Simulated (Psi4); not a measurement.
**C2H3I (vinyl iodide) at PBE/def2-SVP (core potential, sweep point 5)**

What is the vertical electron affinity of C2H3I (vinyl iodide) at PBE/def2-SVP (core potential, sweep point 5)? Input form: a Python script.

The calculation is run with Psi4 1.11.

4 further runs of the same task are left out: 4 set aside as unsound or not needed.

## Step 1: The molecule

C2H3I: 6 atoms, total charge 0, spin state singlet. SMILES: `C=CI`. The shape is that of a GFN2-xTB optimisation.

Bond lengths: C1–C2 1.314 Å, C2–I3 2.108 Å, C1–H4 1.077 Å, C1–H5 1.078 Å, C2–H6 1.077 Å. Angles: C1–C2–I3 123.3°, C1–C2–H6 124.0°, I3–C2–H6 112.7°, C2–C1–H4 122.8°, C2–C1–H5 120.5°, H4–C1–H5 116.7°.

## Step 2: The energy at PBE/def2-SVP (core potential, sweep point 5)

Contents of job.py:

```python
import psi4

psi4.set_memory('1600 MB')
psi4.set_num_threads(1)
psi4.set_output_file('output.dat', False)

m = psi4.geometry("""
0 1
C     -0.623630     0.074510    -0.453950
C      0.367050     0.159830     0.405510
I      1.855940    -1.318090     0.606980
H     -0.746580    -0.761190    -1.121300
H     -1.360720     0.858360    -0.517770
H      0.507930     0.986570     1.080530
units angstrom
symmetry c1
""")

options = {'basis': 'def2-SVP', 'puream': True, 'scf_type': 'pk', 'dft_radial_points': 75, 'dft_spherical_points': 302}
psi4.set_options(options)

energy_value, wavefunction = psi4.energy("pbe", molecule=m, return_wfn=True)
print(f'pbe energy: {energy_value:.10f} Eh')
```

The run is started by

```sh
$ python job.py
```

output.dat:

```text
[...]
    !!!  WARNING: ECP capability is in beta. Please check occupations closely.  !!!
[...]
  Running in c1 symmetry.
[...]
  Nuclear repulsion =  104.687587581209115
[...]
  Multiplicity = 1
[...]
  Nalpha       = 20
  Nbeta        = 20
[...]
    Number of basis functions: 69
[...]
   @RKS iter   1:  -375.18879478023342   -2.62662e+00   1.04181e-02 ADIIS/DIIS
[...]
   @RKS iter   9:  -375.50332006536394   -3.19837e-08   3.16598e-07 DIIS
[...]
    Orbital Energies [Eh]
    ---------------------
    Doubly Occupied:
       1A     -9.944999     2A     -9.910463     3A     -6.607950
       4A     -4.678968     5A     -4.663593     6A     -4.662994
       7A     -1.815876     8A     -1.811226     9A     -1.810873
      10A     -1.798247    11A     -1.798245    12A     -0.720107
      13A     -0.632619    14A     -0.516561    15A     -0.428976
      16A     -0.390332    17A     -0.312315    18A     -0.290563
      19A     -0.230540    20A     -0.217747
[...]
  @RKS Final Energy:  -375.50332006536394
   => Energetics <=
    Nuclear Repulsion Energy =            104.6875875812091152
    One-Electron Energy =                -829.9798932545396610
    Two-Electron Energy =                 383.8108191117222532
    DFT Exchange-Correlation Energy =     -34.0218335037556301
    Empirical Dispersion Energy =           0.0000000000000000
    VV10 Nonlocal Energy =                  0.0000000000000000
    Total Energy =                       -375.5033200653639369
[...]
 Multipole Moments:
 ------------------------------------------------------------------------------------
     Multipole            Electronic (a.u.)      Nuclear  (a.u.)        Total (a.u.)
 ------------------------------------------------------------------------------------
 L = 1.  Multiply by 2.5417464519 to convert [e a0] to [Debye]
 Dipole X            :         31.2647235          -31.6073341           -0.3426106
 Dipole Y            :        -22.3762031           22.6586394            0.2824363
 Dipole Z            :         10.1078577          -10.1933913           -0.0855336
 Magnitude           :                                                    0.4521817
[...]
```

On the terminal:

```text
pbe energy: -375.5033200654 Eh
```

Run time: 13 s. Hardware: 1 thread of AMD EPYC 7R43 (Zen 3), shared host; peak memory 0.46 GiB.

## Step 3: The doublet anion at the same level

Contents of run.py:

```python
import psi4

psi4.set_memory(1600000000)
psi4.set_num_threads(1)
psi4.set_output_file('c2h3i.out', False)

molecule = psi4.geometry("""
-1 2
C     -0.623630     0.074510    -0.453950
C      0.367050     0.159830     0.405510
I      1.855940    -1.318090     0.606980
H     -0.746580    -0.761190    -1.121300
H     -1.360720     0.858360    -0.517770
H      0.507930     0.986570     1.080530
symmetry c1
""")

psi4.set_options({
    'reference': 'uks',
    'puream': True,
    'scf_type': 'pk',
    'dft_radial_points': 75,
    'dft_spherical_points': 302,
    'maxiter': 150,
})

E = psi4.energy("pbe/def2-SVP", molecule=molecule)
print(f'total energy {E:.8f} hartree = {E * 27.211386:.5f} eV')
```

The run is started by

```sh
$ python run.py
```

c2h3i.out:

```text
[...]
    !!!  WARNING: ECP capability is in beta. Please check occupations closely.  !!!
[...]
  Running in c1 symmetry.
[...]
  Nuclear repulsion =  104.687587581209115
[...]
  Multiplicity = 2
[...]
  Nalpha       = 21
  Nbeta        = 20
[...]
    Number of basis functions: 69
[...]
   @UKS iter   1:  -374.89525506468613   -2.33308e+00   1.33492e-02 ADIIS/DIIS
[...]
   @UKS iter  14:  -375.44838056270089   -5.20777e-09   9.31908e-07 DIIS
[...]
   @S^2 Observed:                7.534554465E-01
[...]
    Orbital Energies [Eh]
    ---------------------
    Alpha Occupied:
       1A     -9.692507     2A     -9.679720     3A     -6.355613
       4A     -4.421778     5A     -4.413935     6A     -4.412809
       7A     -1.559672     8A     -1.557351     9A     -1.556542
      10A     -1.549975    11A     -1.549942    12A     -0.491956
      13A     -0.396382    14A     -0.300220    15A     -0.214250
      16A     -0.171008    17A     -0.084836    18A     -0.069074
      19A     -0.003758    20A      0.004501    21A      0.164167
    Alpha Virtual:
      22A      0.170906    23A      0.225541    24A      0.250936
      25A      0.310073    26A      0.436604    27A      0.466313
[...]
  @UKS Final Energy:  -375.44838056270089
   => Energetics <=
    Nuclear Repulsion Energy =            104.6875875812091152
    One-Electron Energy =                -839.4592904438288770
    Two-Electron Energy =                 393.6397065568019684
    DFT Exchange-Correlation Energy =     -34.3163842568830546
    Empirical Dispersion Energy =           0.0000000000000000
    VV10 Nonlocal Energy =                  0.0000000000000000
    Total Energy =                       -375.4483805627008906
[...]
 Multipole Moments:
 ------------------------------------------------------------------------------------
     Multipole            Electronic (a.u.)      Nuclear  (a.u.)        Total (a.u.)
 ------------------------------------------------------------------------------------
 L = 1.  Multiply by 2.5417464519 to convert [e a0] to [Debye]
 Dipole X            :         31.9769360          -31.6073341            0.3696019
 Dipole Y            :        -22.8003874           22.6586394           -0.1417480
 Dipole Z            :         10.3962512          -10.1933913            0.2028599
 Magnitude           :                                                    0.4448036
[...]
```

On the terminal:

```text
total energy -375.44838056 hartree = -10216.47081 eV
```

Run time: 14 s. Hardware: 1 thread of AMD EPYC 7R43 (Zen 3), shared host; peak memory 0.45 GiB.

## Step 4: What came out

At PBE/def2-SVP (core potential, sweep point 5):

| quantity | value |
| --- | --- |
| singlet C2H3I: total energy | -375.50332 Eh |
| singlet C2H3I: dipole moment | 1.15 D |
| singlet C2H3I: HOMO energy | -5.93 eV |
| singlet C2H3I: LUMO energy | -1.50 eV |
| singlet C2H3I: HOMO–LUMO gap | 4.42 eV |
| doublet anion: total energy | -375.44838 Eh |
| doublet anion: HOMO energy (highest over α and β) | 4.47 eV |
| doublet anion: LUMO energy (lowest over α and β) | 4.65 eV |
| doublet anion: ⟨S²⟩ | 0.753 |
| vertical electron affinity (to the doublet anion) | -1.495 eV |

What this shows: The anion lies 1.49 eV (34 kcal/mol) above the neutral: the electron isn't bound at this level, and such a value depends on the basis. Without diffuse functions anions come out too high. The HOMO (doublet anion) lies at positive energy, 4.47 eV, as semi-local functionals often give for anions; only total energies tell whether the electron is bound.
